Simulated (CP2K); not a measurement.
NiMoIrPdW under changes of volume

One of the cells (15.988 Å³/atom); the others are scaled copies at fixed shape and fractional positions:

```
CELL_PARAMETERS angstrom
4.11705 0.00000 0.00000
-2.05853 3.56547 0.00000
0.00000 0.00000 5.44580
ATOMIC_POSITIONS crystal
Ni 0.00000 0.00000 0.95775
Mo 0.66667 0.33333 0.96161
Pd 0.66667 0.33333 0.46295
Ir 0.33333 0.66667 0.72572
W 0.33333 0.66667 0.23642
```

The cell was built by a generator and needn't be a form met in nature.

- Program: CP2K 2026.2
- Functional: PBE
- Potentials or basis: GTH_POTENTIALS Ni GTH-PBE-q18, Pd GTH-PBE-q18, Ir GTH-PBE-q17, W GTH-PBE-q14; POTENTIAL_UZH Mo GTH-PBE-q14; TZVP-MOLOPT-SR-GTH, TZVP-MOLOPT-PBE-GTH basis
- Density cutoff: 8163 eV
- k mesh: 8 × 8 × 5
- Occupations: fermi-dirac, width 0.05 eV
- Spin: collinear spin, ferromagnetic start
- Starting moments: [1.0, 1.0, 0.0, 0.6, 0.0] μB

```tsv
volume (Å³/atom)	energy over the lowest point (meV/atom)	pressure (GPa)
15.029	47.36	16.4
15.348	20.81	10.4
15.668	5.17	5.0
15.988	0.00	0.3
16.308	3.91	-4.0
16.628	15.87	-7.8
16.947	?	?
```

Problem. What does the run at 16.947 Å³/atom give?

Solution. Energy over the lowest point 35.02 meV/atom; pressure -11.2 GPa.

Worked out: A Birch-Murnaghan fit of order 3 (a polynomial in V^(-2/3)) to the other rows has its minimum at 16.01 Å³/atom with B0 = V·E''(V) = 227 GPa and B' = 4.4 at fixed shape and positions, which overstates the stiffness. It gives 35.22 meV/atom at 16.947 Å³/atom, against the run's 35.02, and -dE/dV = -11.4 GPa, against -11.2.

Energies are extrapolated to zero smearing.

Caveats: the basis of atomic orbitals isn't converged, which shifts pressures, moduli and gaps.

Timing: 7 timed runs behind this (PBE single point; inputs of 5 atoms) took 11 to 22 min of wall time each (median 11 min), on 4 threads of Arm Neoverse N1. Launch command: `OMP_NUM_THREADS=4 cp2k.psmp -i nimoirpdw_eos.inp -o nimoirpdw_eos.out`. The hosts were shared, so the times are rough.
